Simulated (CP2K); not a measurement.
# C2H4AlN (SMILES N=[C]1[CH2][AlH]1), step by step

Aim: a geometry optimisation (GFN2-xTB), then a structure relaxation, then a band of images between two shapes (GFN2-xTB) of C2H4AlN. 

Program for the calculation: CP2K 2026.2.

## 1. The system as given

C2H4AlN: 8 atoms, total charge 0, spin state singlet. As SMILES, `N=[C]1[CH2][AlH]1`. The shape comes from GFN2-xTB, which is rough for such elements, and wasn't checked as a minimum. The run starts from this shape.

Bond lengths: N1–C2 1.244 Å, C2–C3 1.583 Å, C2–Al4 1.954 Å, C3–Al4 1.986 Å, N1–H5 1.020 Å, C3–H6 1.094 Å, C3–H7 1.101 Å, Al4–H8 1.567 Å. Some angles: N1–C2–C3 127.8°, N1–C2–Al4 149.5°, C3–C2–Al4 67.4°, C2–C3–Al4 65.2°, C2–Al4–C3 47.4°, C2–N1–H5 118.8°, C2–C3–H6 117.7°, C2–C3–H7 107.4°, Al4–C3–H6 146.8°, Al4–C3–H7 102.0°.

## 2. A geometry optimisation at GFN2-xTB (run 1)

gas.inp reads:

```
&FORCE_EVAL
   METHOD QUICKSTEP
   &DFT
      &QS
         METHOD XTB
         EPS_DEFAULT 1.0E-10
         &XTB
            GFN_TYPE TBLITE
            &TBLITE
               METHOD GFN2
            &END
            CHECK_ATOMIC_CHARGES F
         &END
      &END
      &POISSON
         PERIODIC NONE
         POISSON_SOLVER ANALYTIC
      &END
      &SCF
         SCF_GUESS ATOMIC
         EPS_SCF 1.0E-07
         MAX_SCF 150
         ADDED_MOS 4
         &DIAGONALIZATION
            ALGORITHM STANDARD
         &END
         &MIXING
            METHOD DIRECT_P_MIXING
            ALPHA 0.4
         &END
         &SMEAR ON
            METHOD FERMI_DIRAC
            ELECTRONIC_TEMPERATURE [K] 300
         &END
      &END
      &PRINT
         &MOMENTS
            PERIODIC F
            REFERENCE COM
            MAX_MOMENT 1
         &END
         &MULLIKEN OFF
         &END
         &HIRSHFELD OFF
         &END
      &END
   &END
   &SUBSYS
      &CELL
         ABC 10.9 13 9.9
         PERIODIC NONE
      &END
      &COORD
         N     -1.234150     1.032440    -0.971690
         C     -0.453730     0.127850    -0.625570
         C      0.750290     0.223560     0.398300
         Al    -0.137720    -1.551620     0.322040
         H     -1.041440     1.989230    -0.674470
         H      0.875980     1.160970     0.948150
         H      1.677940     0.040860    -0.166270
         H     -0.437170    -3.023300     0.769520
      &END
      &TOPOLOGY
         &CENTER_COORDINATES
         &END
      &END
   &END
&END
&MOTION
   &GEO_OPT
      OPTIMIZER LBFGS
      MAX_ITER 100
      MAX_FORCE 4.5E-04
      RMS_FORCE 3.0E-04
   &END
   &PRINT
      &TRAJECTORY
         &EACH
            GEO_OPT 1
         &END
      &END
      &FORCES ON
         &EACH
            GEO_OPT 1
         &END
      &END
      &RESTART OFF
      &END
      &RESTART_HISTORY OFF
      &END
   &END
&END
&GLOBAL
   PROJECT gas
   RUN_TYPE GEO_OPT
   PRINT_LEVEL LOW
&END
```

The run is started by

```sh
OMP_NUM_THREADS=1 cp2k.psmp gas.inp > gas.out
```

The program printed:

```text
CP2K| version string:                                       CP2K version 2026.2
[...]
 GLOBAL| Method name                                                        CP2K
[...]
 GLOBAL| Run type                                                        GEO_OPT
[...]
                             - Atoms:                                          8
[...]
                             - Spherical basis functions:                     25
[...]
 Number of electrons:                                                         20
[...]
  *** SCF run converged in    30 steps ***
[...]
 ENERGY| Total FORCE_EVAL ( QS ) energy [hartree]            -10.180297207596560
[...]
 OPT| Step number                                                              1
[...]
 OPT| Total energy [hartree]                                      -10.1802977565
[...]
 ***                    GEOMETRY OPTIMIZATION COMPLETED                      ***
[...]
  *** SCF run converged in     1 steps ***
[...]
  Fermi energy:                                                -0.30136293414679
[...]
 TB_DIPOLE| Moment [Debye]          0.95565907      -1.20919781       0.85504559
 TB_DIPOLE| Derivative [a.u.]       0.00000000       0.00000000       0.00000000
 ENERGY| Total FORCE_EVAL ( QS ) energy [hartree]            -10.180297756463737
[...]
```

It took 0.73 s on 1 thread of Arm Neoverse N1, shared host; peak memory 0.14 GiB.

## 3. A geometry optimisation at GFN2-xTB (run 2)

molecule.inp reads:

```
&GLOBAL
 PROJECT_NAME molecule
 RUN_TYPE GEO_OPT
 PRINT_LEVEL LOW
&END GLOBAL

&FORCE_EVAL
 METHOD QS
 &DFT
  &QS
   METHOD XTB
   EPS_DEFAULT 1.0E-10
   &XTB
    GFN_TYPE TBLITE
    &TBLITE
     METHOD GFN2
    &END TBLITE
    CHECK_ATOMIC_CHARGES F
   &END XTB
  &END QS
  # no periodic images
  &POISSON
   PERIODIC NONE
   POISSON_SOLVER ANALYTIC
  &END POISSON
  &SCF
   SCF_GUESS ATOMIC
   EPS_SCF 1.0E-07
   MAX_SCF 150
   ADDED_MOS 4
   &DIAGONALIZATION
    ALGORITHM STANDARD
   &END DIAGONALIZATION
   &MIXING
    METHOD DIRECT_P_MIXING
    ALPHA 0.4
   &END MIXING
   &SMEAR ON
    METHOD FERMI_DIRAC
    ELECTRONIC_TEMPERATURE [K] 300
   &END SMEAR
  &END SCF
  &PRINT
   &MOMENTS
    PERIODIC F
    REFERENCE COM
    MAX_MOMENT 1
   &END MOMENTS
   &MULLIKEN OFF
   &END MULLIKEN
   &HIRSHFELD OFF
   &END HIRSHFELD
  &END PRINT
 &END DFT
 # structure
 &SUBSYS
  &CELL
   ABC 11.1 12.2 10.9
   PERIODIC NONE
  &END CELL
  &COORD
   N     -1.234150     1.032440    -0.971690
   C     -0.453730     0.127850    -0.625570
   C      0.750290     0.223560     0.398300
   Al    -0.137720    -1.551620     0.322040
   H     -1.375978     1.206052    -1.967013
   H      0.875980     1.160970     0.948150
   H      1.677940     0.040860    -0.166270
   H     -0.437170    -3.023300     0.769520
  &END COORD
  &TOPOLOGY
   &CENTER_COORDINATES
   &END CENTER_COORDINATES
  &END TOPOLOGY
 &END SUBSYS
&END FORCE_EVAL

&MOTION
 &GEO_OPT
  OPTIMIZER LBFGS
  MAX_ITER 100
  MAX_FORCE 4.5E-04
  RMS_FORCE 3.0E-04
 &END GEO_OPT
 &PRINT
  &TRAJECTORY
   &EACH
    GEO_OPT 1
   &END EACH
  &END TRAJECTORY
  &FORCES ON
   &EACH
    GEO_OPT 1
   &END EACH
  &END FORCES
  &RESTART OFF
  &END RESTART
  &RESTART_HISTORY OFF
  &END RESTART_HISTORY
 &END PRINT
&END MOTION
```

The run is started by

```sh
OMP_NUM_THREADS=1 cp2k.psmp -i molecule.inp > molecule.out 2>&1
```

The program printed:

```text
CP2K| version string:                                       CP2K version 2026.2
[...]
 GLOBAL| Method name                                                        CP2K
[...]
 GLOBAL| Run type                                                        GEO_OPT
[...]
                             - Atoms:                                          8
[...]
                             - Spherical basis functions:                     25
[...]
 Number of electrons:                                                         20
[...]
  *** SCF run converged in    35 steps ***
[...]
 ENERGY| Total FORCE_EVAL ( QS ) energy [hartree]            -10.152209695915259
[...]
 OPT| Step number                                                              1
[...]
 OPT| Total energy [hartree]                                      -10.1561184442
[...]
 OPT| Step number                                                             27
[...]
 OPT| Total energy [hartree]                                      -10.1776648609
[...]
 OPT| Step number                                                             28
[...]
 OPT| Total energy [hartree]                                      -10.1776681838
[...]
 ***                    GEOMETRY OPTIMIZATION COMPLETED                      ***
[...]
  *** SCF run converged in     1 steps ***
[...]
  Fermi energy:                                                -0.29860475884641
[...]
 TB_DIPOLE| Moment [Debye]          0.59565124      -1.54250514       0.20566325
 TB_DIPOLE| Derivative [a.u.]       0.00000000       0.00000000       0.00000000
 ENERGY| Total FORCE_EVAL ( QS ) energy [hartree]            -10.177668183847340
[...]
```

It took 2.2 s on 1 thread of Arm Neoverse N1, shared host; peak memory 0.14 GiB.

Step by step:

```
step  energy from the first frame kept (eV)  largest force (eV/Å)
   1                                 0.0000                3.0282
   3                                -0.3996                1.3012
   5                                -0.4946                0.7877
   7                                -0.5221                0.6593
   9                                -0.5480                0.3445
  11                                -0.5607                0.2525
  13                                -0.5695                0.3460
  15                                -0.5722                0.0766
  17                                -0.5748                0.1625
  19                                -0.5781                0.1176
  21                                -0.5827                0.2262
  23                                -0.5852                0.0557
  25                                -0.5857                0.0471
  27                                -0.5863                0.0438
  29                                -0.5864                0.0210
```

After the run. Bond lengths: N1–C2 1.252 Å, C2–C3 1.549 Å, C2–Al4 1.964 Å, C3–Al4 2.010 Å, N1–H5 1.012 Å, C3–H6 1.092 Å, C3–H7 1.103 Å, Al4–H8 1.580 Å. Some angles: N1–C2–C3 120.8°, N1–C2–Al4 149.5°, C3–C2–Al4 68.6°, C2–C3–Al4 65.5°, C2–Al4–C3 45.9°, C2–N1–H5 119.8°, C2–C3–H6 116.8°, C2–C3–H7 107.3°, Al4–C3–H6 151.1°, Al4–C3–H7 97.6°.

## 4. A band of images between two shapes at GFN2-xTB (band type IT-NEB, end cart set, images 5, spring 0.02 Eh/bohr^2) (run 3)

start.xyz reads:

```xyz
8

N      4.517007     8.049595     4.543907
C      5.297896     7.144888     4.890106
C      6.501110     7.240796     5.913441
Al     5.613628     5.465298     5.837421
H      4.709886     9.006308     4.840951
H      6.627449     8.178289     6.463813
H      7.429352     7.057674     5.349319
H      5.314161     3.993691     6.285051
```

image2.xyz reads:

```xyz
8

N      4.594694     8.010795     4.628319
C      5.364614     7.174500     4.936560
C      6.549069     7.242961     5.935599
Al     5.625179     5.482451     5.818781
H      4.469099     8.992045     4.711498
H      6.707841     8.171291     6.489740
H      7.464256     7.034166     5.359470
H      5.235734     4.028330     6.244042
```

image3.xyz reads:

```xyz
8

N      4.731929     8.097339     4.768771
C      5.417236     7.183875     4.967604
C      6.586976     7.244053     5.953496
Al     5.633843     5.494620     5.804950
H      4.203548     8.880061     4.539015
H      6.769187     8.165720     6.509805
H      7.491077     7.016197     5.367302
H      5.176691     4.054674     6.213065
```

image4.xyz reads:

```xyz
8

N      4.822364     8.266653     4.884232
C      5.427190     7.252960     4.988709
C      6.621363     7.245820     5.968491
Al     5.641903     5.509225     5.789918
H      4.033572     8.622033     4.406537
H      6.830443     8.159547     6.529418
H      7.516128     6.998477     5.374970
H      5.117524     4.081824     6.181734
```

end.xyz reads:

```xyz
8

N      4.791106     8.386931     4.914880
C      5.454137     7.330680     5.022682
C      6.663936     7.249261     5.987176
Al     5.652097     5.526298     5.771851
H      3.952958     8.398602     4.347468
H      6.905206     8.151977     6.552532
H      7.547042     6.976857     5.384760
H      5.044005     4.115933     6.142660
```

molecule.inp reads:

```
&GLOBAL
  PROJECT molecule
  RUN_TYPE BAND
  PRINT_LEVEL LOW
&END

&MOTION
  &BAND
    BAND_TYPE IT-NEB
    NUMBER_OF_REPLICA 5
    K_SPRING 0.02
    ROTATE_FRAMES T
    ALIGN_FRAMES T
    &CONVERGENCE_CONTROL
      MAX_FORCE 0.001
      RMS_FORCE 0.0007
      MAX_DR 0.005
      RMS_DR 0.003
    &END
    &OPTIMIZE_BAND
      OPT_TYPE DIIS
      &DIIS
        MAX_STEPS 60
        N_DIIS 3
        NO_LS T
        STEPSIZE 0.5
        MAX_STEPSIZE 1.0
        MAX_SD_STEPS 5
      &END
    &END
    &REPLICA
      COORD_FILE_NAME start.xyz
    &END
    &REPLICA
      COORD_FILE_NAME image2.xyz
    &END
    &REPLICA
      COORD_FILE_NAME image3.xyz
    &END
    &REPLICA
      COORD_FILE_NAME image4.xyz
    &END
    &REPLICA
      COORD_FILE_NAME end.xyz
    &END
    &PROGRAM_RUN_INFO
      INITIAL_CONFIGURATION_INFO T
    &END
    &CONVERGENCE_INFO ON
    &END
  &END
  &PRINT
    &RESTART OFF
    &END
    &RESTART_HISTORY OFF
    &END
  &END
&END

&FORCE_EVAL
  METHOD Quickstep
  &DFT
    &QS
      METHOD XTB
      EPS_DEFAULT 1.0E-10
      &XTB
        GFN_TYPE TBLITE
        &TBLITE
          METHOD GFN2
        &END
        CHECK_ATOMIC_CHARGES F
      &END
    &END
    &POISSON
      PERIODIC NONE
      POISSON_SOLVER ANALYTIC
    &END
    &SCF
      SCF_GUESS ATOMIC
      EPS_SCF 1.0E-07
      MAX_SCF 150
      ADDED_MOS 4
      &DIAGONALIZATION
        ALGORITHM STANDARD
      &END
      &MIXING
        METHOD DIRECT_P_MIXING
        ALPHA 0.4
      &END
      &SMEAR ON
        METHOD FERMI_DIRAC
        ELECTRONIC_TEMPERATURE [K] 300
      &END
    &END
    &PRINT
      &MULLIKEN OFF
      &END
      &HIRSHFELD OFF
      &END
    &END
  &END
  &SUBSYS
    &CELL
      ABC 11.5 13 10.9
      PERIODIC NONE
    &END
    &TOPOLOGY
      COORD_FILE_NAME start.xyz
      COORD_FILE_FORMAT XYZ
    &END
  &END
&END
```

The run is started by

```sh
OMP_NUM_THREADS=1 cp2k.psmp molecule.inp > molecule.out
```

The program printed:

```text
CP2K| version string:                                       CP2K version 2026.2
 CP2K| Input file name                                              molecule.inp

[... 390 lines left out ...]
 BAND TOTAL ENERGY [au]        =                              -50.86674526163953
[... 271 lines left out ...]
 BAND TOTAL ENERGY [au]        =                              -50.86973357271928
[... 271 lines left out ...]
 BAND TOTAL ENERGY [au]        =                              -50.87036903242591
[... 232 lines left out ...]
 dump_neb_final: Done!
[... 14 lines left out ...]
 -------------------------------------------------------------------------------
```

Wall time 18 s (1 thread of Arm Neoverse N1, shared host); peak memory 0.14 GiB.

No converged result was reached.

## 5. Results

```
                                                  quantity                      value
                  run 1, GFN2-xTB: total energy at the end               -10.18030 Eh
run 1, GFN2-xTB: dipole moment (from atomic charges alone)                     1.76 D
                  run 2, GFN2-xTB: total energy at the end               -10.17767 Eh
run 2, GFN2-xTB: dipole moment (from atomic charges alone)                     1.67 D
                                           run 3, GFN2-xTB  no result (not converged)
```

The optimisation (run 1, GFN2-xTB) took 1 steps and changed the energy by -0.000 eV. The optimisation (run 2, GFN2-xTB) took 28 steps and changed the energy by -0.693 eV. 1 of the 3 runs gave no usable result.
